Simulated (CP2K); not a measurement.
**C2H6BCl (SMILES CCBCl) at PM3**

What is the vertical ionisation energy of C2H6BCl at PM3? 

The calculation is run with CP2K 2026.2.

1 further run of the same task is left out (set aside as unsound or not needed).

## (1) The molecule

C2H6BCl: 10 atoms, total charge 0, spin state singlet. SMILES: `CCBCl`. The coordinates come from a GFN2-xTB relaxation. This is one conformer, not always the lowest.

Bond lengths: C1–C2 1.530 Å, C2–B3 1.580 Å, B3–Cl4 1.691 Å, C1–H5 1.087 Å, C1–H6 1.088 Å, C1–H7 1.088 Å, C2–H8 1.096 Å, C2–H9 1.095 Å, B3–H10 1.175 Å. Some angles: C1–C2–B3 116.6°, C2–B3–Cl4 121.2°, C1–C2–H8 108.8°, C1–C2–H9 109.0°, B3–C2–H8 108.1°, B3–C2–H9 109.0°, C2–C1–H5 110.6°, C2–C1–H6 110.8°, C2–C1–H7 110.5°, C2–B3–H10 120.8°.

## (2) Energy and gradient at PM3

File calc.inp:

```
&GLOBAL
  PROJECT calc
  RUN_TYPE ENERGY_FORCE
  PRINT_LEVEL MEDIUM
&END GLOBAL
&FORCE_EVAL
  METHOD QUICKSTEP
  &DFT
    &QS
      METHOD PM3
      EPS_DEFAULT 1.0E-10
      &SE
        &COULOMB
          CUTOFF [angstrom] 50
          RC_RANGE [angstrom] 0
        &END COULOMB
        &EXCHANGE
          CUTOFF [angstrom] 50
          RC_RANGE [angstrom] 0
        &END EXCHANGE
      &END SE
    &END QS
    &POISSON
      PERIODIC NONE
      POISSON_SOLVER ANALYTIC
    &END POISSON
    &SCF
      SCF_GUESS ATOMIC
      EPS_SCF 1.0E-07
      MAX_SCF 150
      ADDED_MOS 4
      &DIAGONALIZATION
        ALGORITHM STANDARD
      &END DIAGONALIZATION
      &MIXING
        METHOD DIRECT_P_MIXING
        ALPHA 0.4
      &END MIXING
    &END SCF
    &PRINT
      &MOMENTS
        PERIODIC F
        REFERENCE COM
        MAX_MOMENT 1
      &END MOMENTS
      &MO ON
        ENERGIES T
        OCCUPATION_NUMBERS T
        NDIGITS 6
        &EACH
          QS_SCF 0
        &END EACH
        ADD_LAST NUMERIC
      &END MO
      &HIRSHFELD OFF
      &END HIRSHFELD
    &END PRINT
  &END DFT
  &SUBSYS
    &CELL
      ABC 15.6 15.2 15.4
      PERIODIC NONE
    &END CELL
    &COORD
      C     -0.918340     0.779100    -0.066960
      C      0.062310    -0.196240     0.587200
      B      1.150820    -0.845610    -0.356810
      Cl     1.151700    -0.556710    -2.022820
      H     -1.467390     0.289570    -0.867920
      H     -1.634360     1.154770     0.661170
      H     -0.385420     1.626350    -0.492540
      H     -0.505610    -1.005150     1.060160
      H      0.565730     0.307530     1.418510
      H      1.980560    -1.553600     0.080020
    &END COORD
    &TOPOLOGY
      &CENTER_COORDINATES
      &END CENTER_COORDINATES
    &END TOPOLOGY
  &END SUBSYS
  &PRINT
    &FORCES ON
    &END FORCES
  &END PRINT
&END FORCE_EVAL
```

Command:

```sh
OMP_NUM_THREADS=1 cp2k.psmp calc.inp > calc.out
```

The log of the run, cut to the lines that bear on the results:

```text
CP2K| version string:                                       CP2K version 2026.2
[...]
 GLOBAL| Method name                                                        CP2K
[...]
 GLOBAL| Run type                                                   ENERGY_FORCE
[...]
                             - Atoms:                                         10
[...]
                             - Spherical basis functions:                     22
[...]
 Number of electrons:                                                         24
[...]
     1 P_Mix/Diag. 0.40E+00    0.0     0.65279485       -20.2305705206 -2.02E+01
[...]
    23 DIIS/Diag.  0.42E-07    0.0     0.00000004       -25.9413098301 -7.11E-15
  *** SCF run converged in    23 steps ***
  Core-core repulsion energy [eV]:                           1376.52215580376219
  Core Hamiltonian energy [eV]:                             -1042.47888919260686
  Two-electron integral energy [eV]:                        -2079.88441228010242
  Electronic energy [eV]:                                   -2082.42109533265784
  Total energy [eV]:                                         -705.89893952889588
  Atomic reference energy [eV]:                               703.72329541446675
  Heat of formation [kcal/mol]:                               -50.17154914106556
[...]
 SE_DIPOLE| Moment [Debye]          0.36006404       0.07810676      -1.89734057
 SE_DIPOLE| Derivative [a.u.]       0.00000000       0.00000000       0.00000000
 ENERGY| Total FORCE_EVAL ( QS ) energy [hartree]            -25.941309830106917
 FORCES| Atomic forces [hartree/bohr]
 FORCES|   Atom     x               y               z               |f|
 FORCES|      1  1.94071211E-02 -1.67608156E-02  5.41726872E-03   2.62089315E-02
 FORCES|      2 -7.41006084E-03  7.68230317E-03 -1.03121456E-02   1.48413992E-02
 FORCES|      3 -1.57501820E-02  1.29467060E-02 -5.65810836E-03   2.11589134E-02
 FORCES|      4 -2.08458632E-03  4.94103149E-04  6.89000544E-03   7.21538723E-03
 FORCES|      5 -3.75280289E-03 -2.16487964E-03 -5.13942440E-03   6.72189828E-03
 FORCES|      6 -4.06455883E-03  2.29397356E-03  3.55072223E-03   5.86434835E-03
 FORCES|      7  2.23867918E-03  5.45663841E-03 -2.93231995E-03   6.58673573E-03
 FORCES|      8 -8.33677044E-04 -6.92200350E-03 -2.90323211E-04   6.97806831E-03
 FORCES|      9  6.54874246E-03  2.30564891E-03  2.18451689E-03   7.27833488E-03
 FORCES|     10  5.70132519E-03 -5.33167442E-03  6.28980826E-03   1.00246471E-02
 FORCES| Sum    -1.59594560E-16  1.04777298E-15  7.63278329E-16
 FORCES| Total atomic force                                       1.30609818E-15
[...]
```

It took 0.28 s on 1 thread of Arm Neoverse V1, shared host.

## (3) The doublet cation

File qs.inp:

```
&GLOBAL
 PROJECT_NAME qs
 RUN_TYPE ENERGY_FORCE
 PRINT_LEVEL MEDIUM
&END GLOBAL
&FORCE_EVAL
 METHOD QUICKSTEP
 &DFT
  CHARGE 1
  MULTIPLICITY 2
  UKS T
  &QS
   METHOD PM3
   EPS_DEFAULT 1.0E-10
   &SE
    &COULOMB
     CUTOFF [angstrom] 50
     RC_RANGE [angstrom] 0
    &END COULOMB
    &EXCHANGE
     CUTOFF [angstrom] 50
     RC_RANGE [angstrom] 0
    &END EXCHANGE
   &END SE
  &END QS
  &POISSON
   PERIODIC NONE
   POISSON_SOLVER ANALYTIC
  &END POISSON
  &SCF
   SCF_GUESS ATOMIC
   EPS_SCF 1.0E-07
   MAX_SCF 40
   &OT
    MINIMIZER DIIS
    PRECONDITIONER FULL_ALL
   &END OT
   &OUTER_SCF
    EPS_SCF 1.0E-07
    MAX_SCF 5
   &END OUTER_SCF
  &END SCF
  &PRINT
   &MOMENTS
    PERIODIC F
    REFERENCE COM
    MAX_MOMENT 1
   &END MOMENTS
   &MO_CUBES
    NLUMO 5
    NHOMO -1
    WRITE_CUBE F
   &END MO_CUBES
   &HIRSHFELD OFF
   &END HIRSHFELD
  &END PRINT
 &END DFT
 &SUBSYS
  ! box in angstrom
  &CELL
   ABC 15.6 15.2 15.4
   PERIODIC NONE
  &END CELL
  &COORD
   C     -0.918340     0.779100    -0.066960
   C      0.062310    -0.196240     0.587200
   B      1.150820    -0.845610    -0.356810
   Cl     1.151700    -0.556710    -2.022820
   H     -1.467390     0.289570    -0.867920
   H     -1.634360     1.154770     0.661170
   H     -0.385420     1.626350    -0.492540
   H     -0.505610    -1.005150     1.060160
   H      0.565730     0.307530     1.418510
   H      1.980560    -1.553600     0.080020
  &END COORD
  &TOPOLOGY
   &CENTER_COORDINATES
   &END CENTER_COORDINATES
  &END TOPOLOGY
 &END SUBSYS
 ! extra output
 &PRINT
  &FORCES ON
  &END FORCES
 &END PRINT
&END FORCE_EVAL
```

Command:

```sh
OMP_NUM_THREADS=1 cp2k.psmp -i qs.inp > qs.out 2>&1
```

The log of the run, cut to the lines that bear on the results:

```text
CP2K| version string:                                       CP2K version 2026.2
[...]
 GLOBAL| Method name                                                        CP2K
[...]
 GLOBAL| Run type                                                   ENERGY_FORCE
[...]
                             - Atoms:                                         10
[...]
                             - Spherical basis functions:                     22
[...]
 Number of electrons:                                                         12
[...]
     1 OT DIIS     0.15E+00    0.0     0.21068938       -20.7040135192 -2.07E+01
[...]
    17 OT DIIS     0.15E+00    0.0     0.00000007       -25.5557490123 -3.53E-11
  *** SCF run converged in    17 steps ***
  Core-core repulsion energy [eV]:                           1376.52215580376219
  Core Hamiltonian energy [eV]:                              -996.01795926147599
  Two-electron integral energy [eV]:                        -2151.82298531510332
  Electronic energy [eV]:                                   -2071.92945191902800
  Total energy [eV]:                                         -695.40729611526569
  Atomic reference energy [eV]:                               703.72329541446675
  Heat of formation [kcal/mol]:                               191.77151480328649
[...]
 SE_DIPOLE| Moment [Debye]         -1.80025889       1.26151855       1.16310696
 SE_DIPOLE| Derivative [a.u.]       0.00000000       0.00000000       0.00000000
 *** WARNING in qs_scf_post_se.F:140 :: Printing of MO cube files not ***
 *** implemented for Semi-Empirical method.                           ***
 ENERGY| Total FORCE_EVAL ( QS ) energy [hartree]            -25.555749012291706
[...]
```

Run time: 1.1 s. Hardware: 1 thread of Arm Neoverse V1, shared host.

## (4) Summary of results

At PM3:

| quantity | value |
| --- | --- |
| singlet C2H6BCl: total energy | -25.94131 Eh |
| singlet C2H6BCl: dipole moment | 1.93 D |
| singlet C2H6BCl: HOMO energy | -10.68 eV |
| singlet C2H6BCl: LUMO energy | -0.17 eV |
| singlet C2H6BCl: HOMO–LUMO gap | 10.51 eV |
| singlet C2H6BCl: heat of formation at this unrelaxed shape | -50.2 kcal/mol |
| singlet C2H6BCl: largest force on an atom | 1.348 eV/Å |
| doublet cation: total energy | -25.55575 Eh |
| doublet cation: heat of formation at this unrelaxed shape | 191.8 kcal/mol |
| doublet cation: largest force on an atom | 1.811 eV/Å |
| vertical ionisation energy (to the doublet cation) | 10.492 eV |

**Reading.** The vertical ionisation energy comes to 10.49 eV (1012 kJ/mol). The largest force (singlet C2H6BCl) is 1.35 eV/Å: the shape isn't a stationary point for this species at this level.
